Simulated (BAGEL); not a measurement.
# C2H4B2O (SMILES BOBC#C) at HF/6-31G(d) (density fitting with qzvpp-jkfit, spherical functions)

Aim: the energy change on altering one bond length of C2H4B2O at HF/6-31G* (density fitting with qzvpp-jkfit, spherical functions), from 2 runs. 

The results are computed with BAGEL 1.2.2.

4 further runs of the same task are left out: 3 that didn't finish, 1 set aside as unsound or not needed.

### Step 1. The system as given

C2H4B2O: 9 atoms, total charge 0, spin state singlet. As SMILES, `BOBC#C`. Geometry: relaxed at GFN2-xTB. This is one conformer, not always the lowest.

Bond lengths: B1–O2 1.293 Å, O2–B3 1.302 Å, B3–C4 1.530 Å, C4–C5 1.203 Å, B1–H6 1.181 Å, B1–H7 1.181 Å, B3–H8 1.182 Å, C5–H9 1.052 Å. Angles: B1–O2–B3 179.0°, O2–B3–C4 120.7°, B3–C4–C5 179.4°, O2–B1–H6 119.6°, O2–B1–H7 119.5°, O2–B3–H8 119.8°, C4–B3–H8 119.5°, C4–C5–H9 179.6°, H6–B1–H7 120.9°.

### Step 2. The energy at HF/6-31G(d) (density fitting with qzvpp-jkfit, spherical functions)

The input, input.json:

```json
{ "bagel": [

{
  "title": "molecule",
  "basis": "6-31gs.json",
  "df_basis": "qzvpp-jkfit",
  "angstrom": "true",
  "geometry": [
    { "atom": "B", "xyz": [    1.194710,    0.303690,   -1.678020 ] },
    { "atom": "O", "xyz": [    0.798300,   -0.098050,   -0.514210 ] },
    { "atom": "B", "xyz": [    0.380740,   -0.488800,    0.655740 ] },
    { "atom": "C", "xyz": [   -1.019350,   -0.119200,    1.148500 ] },
    { "atom": "C", "xyz": [   -2.118810,    0.164750,    1.545460 ] },
    { "atom": "H", "xyz": [    1.752170,    1.339870,   -1.777810 ] },
    { "atom": "H", "xyz": [    1.003000,   -0.375450,   -2.624850 ] },
    { "atom": "H", "xyz": [    1.088270,   -1.136960,    1.346530 ] },
    { "atom": "H", "xyz": [   -3.079030,    0.410130,    1.898670 ] }
  ]
},
{ "title": "hf" },
{ "title": "print", "file": "orbitals.molden", "orbitals": "true" }

]}
```

The basis set 6-31G* is read from a file made from the Basis Set Exchange's data (not shown).

Run with:

```
BAGEL_NUM_THREADS=1 BAGEL input.json > input.out
```

Standard output:

```text
* using 1 threads per process

  ===============================================================
  ===============================================================

  *** Geometry ***

  { "atom" : "B", "xyz" : [      2.257675,      0.573891,     -3.170998 ] },
  { "atom" : "O", "xyz" : [      1.508568,     -0.185288,     -0.971716 ] },
  { "atom" : "B", "xyz" : [      0.719494,     -0.923698,      1.239169 ] },
  { "atom" : "C", "xyz" : [     -1.926292,     -0.225255,      2.170350 ] },
  { "atom" : "C", "xyz" : [     -4.003971,      0.311332,      2.920496 ] },
  { "atom" : "H", "xyz" : [      3.311121,      2.531987,     -3.359574 ] },
  { "atom" : "H", "xyz" : [      1.895395,     -0.709498,     -4.960248 ] },
  { "atom" : "H", "xyz" : [      2.056532,     -2.148543,      2.544573 ] },
  { "atom" : "H", "xyz" : [     -5.818523,      0.775033,      3.587966 ] },

  Number of auxiliary basis functions:      449

  Since a DF basis is specified, we compute 2- and 3-index integrals:
    o Being stored without compression. Storage requirement is 0.022 GB

  Number of basis functions:       78
  Number of electrons      :       34

    * METHOD: MOLECULE                             0.17

  *** RHF ***

  === Nuclear Repulsion ===
   122.2821005030

      * DIIS with orbital gradients will be used.

  === RHF iteration (6-31gs.json) ===
      0       -202.13197513          0.02030752           0.04
      1       -202.25857851          0.01258935           0.03
      2       -202.30914413          0.00207121           0.03
      3       -202.31112786          0.00055702           0.03
      4       -202.31125433          0.00014539           0.03
      5       -202.31126596          0.00006748           0.04
      6       -202.31126955          0.00003337           0.04
      7       -202.31127191          0.00001326           0.04
      8       -202.31127231          0.00000434           0.04
      9       -202.31127234          0.00000169           0.03
     10       -202.31127234          0.00000053           0.03
     11       -202.31127234          0.00000012           0.03
     12       -202.31127234          0.00000005           0.03
     13       -202.31127234          0.00000002           0.03
     14       -202.31127234          0.00000001           0.03
     15       -202.31127234          0.00000000           0.03
    * SCF iteration converged.

    * Permanent dipole moment:
           (    0.255160,    -0.064161,    -0.097664) a.u.

    * METHOD: HF                                   0.67

    * METHOD: PRINT                                0.01

  ===============================================================
```

It took 1 s on 1 thread of Arm Neoverse V2, shared host; peak memory 0.1 GiB.

### Step 3. The distorted shape

The input, input.json:

```json
{ "bagel" : [

{
  "title" : "molecule",
  "basis" : "6-31gs.json",
  "df_basis" : "qzvpp-jkfit",
  "angstrom" : true,
  "geometry" : [
    { "atom" : "B", "xyz" : [    1.313641,    0.424220,   -2.027187 ] },
    { "atom" : "O", "xyz" : [    0.798300,   -0.098050,   -0.514210 ] },
    { "atom" : "B", "xyz" : [    0.380740,   -0.488800,    0.655740 ] },
    { "atom" : "C", "xyz" : [   -1.019350,   -0.119200,    1.148500 ] },
    { "atom" : "C", "xyz" : [   -2.118810,    0.164750,    1.545460 ] },
    { "atom" : "H", "xyz" : [    1.871101,    1.460400,   -2.126977 ] },
    { "atom" : "H", "xyz" : [    1.121931,   -0.254920,   -2.974017 ] },
    { "atom" : "H", "xyz" : [    1.088270,   -1.136960,    1.346530 ] },
    { "atom" : "H", "xyz" : [   -3.079030,    0.410130,    1.898670 ] }
  ]
},
{
  "title" : "hf"
},
{
  "title" : "print",
  "file" : "orbitals.molden",
  "orbitals" : true
}

]}
```

The basis set 6-31G* is read from a file made from the Basis Set Exchange's data (not shown).

Run with:

```
BAGEL_NUM_THREADS=1 BAGEL input.json > input.out
```

Standard output:

```text
* using 1 threads per process

  ===============================================================
  ===============================================================

  *** Geometry ***

  { "atom" : "B", "xyz" : [      2.482422,      0.801660,     -3.830828 ] },
  { "atom" : "O", "xyz" : [      1.508568,     -0.185288,     -0.971716 ] },
  { "atom" : "B", "xyz" : [      0.719494,     -0.923698,      1.239169 ] },
  { "atom" : "C", "xyz" : [     -1.926292,     -0.225255,      2.170350 ] },
  { "atom" : "C", "xyz" : [     -4.003971,      0.311332,      2.920496 ] },
  { "atom" : "H", "xyz" : [      3.535868,      2.759756,     -4.019404 ] },
  { "atom" : "H", "xyz" : [      2.120142,     -0.481729,     -5.620078 ] },
  { "atom" : "H", "xyz" : [      2.056532,     -2.148543,      2.544573 ] },
  { "atom" : "H", "xyz" : [     -5.818523,      0.775033,      3.587966 ] },

  Number of auxiliary basis functions:      449

  Since a DF basis is specified, we compute 2- and 3-index integrals:
    o Being stored without compression. Storage requirement is 0.022 GB

  Number of basis functions:       78
  Number of electrons      :       34

    * METHOD: MOLECULE                             0.17

  *** RHF ***

  === Nuclear Repulsion ===
   116.1748381142

      * DIIS with orbital gradients will be used.

  === RHF iteration (6-31gs.json) ===
      0       -202.03537799          0.02198876           0.03
      1       -202.15751103          0.01646908           0.03
      2       -202.25048937          0.00242042           0.03
      3       -202.25337483          0.00060129           0.03
      4       -202.25355017          0.00014938           0.04
      5       -202.25356409          0.00008142           0.04
      6       -202.25356842          0.00003605           0.03
      7       -202.25357079          0.00001385           0.03
      8       -202.25357119          0.00000538           0.03
      9       -202.25357124          0.00000223           0.03
     10       -202.25357125          0.00000090           0.04
     11       -202.25357125          0.00000037           0.03
     12       -202.25357125          0.00000014           0.03
     13       -202.25357125          0.00000005           0.03
     14       -202.25357125          0.00000003           0.03
     15       -202.25357125          0.00000001           0.04
     16       -202.25357125          0.00000001           0.03
    * SCF iteration converged.

    * Permanent dipole moment:
           (   -0.185980,    -0.371379,     0.915844) a.u.

    * METHOD: HF                                   0.70

    * METHOD: PRINT                                0.01

  ===============================================================
```

Run time: 1.1 s. Hardware: 1 thread of Arm Neoverse V2, shared host; peak memory 0.1 GiB.

### Step 4. Summary of results

Level: HF/6-31G* (density fitting with qzvpp-jkfit, spherical functions).

```
                                                         quantity          value
                                        first shape: total energy  -202.31127 Eh
                                       first shape: dipole moment         0.71 D
                                         first shape: HOMO energy      -10.82 eV
                                         first shape: LUMO energy        2.82 eV
                                       first shape: HOMO–LUMO gap       13.64 eV
                                    distorted shape: total energy  -202.25357 Eh
                                   distorted shape: dipole moment         2.56 D
                                     distorted shape: HOMO energy      -10.29 eV
                                     distorted shape: LUMO energy        2.06 eV
                                   distorted shape: HOMO–LUMO gap       12.35 eV
energy change with the B1–O2 bond stretched from 1.293 to 1.681 Å       1.570 eV
```

**Reading.** With the B1–O2 bond stretched from 1.293 to 1.681 Å the energy rises by 1.57 eV (151 kJ/mol). The first shape isn't relaxed at this level, so the change isn't measured from a minimum.
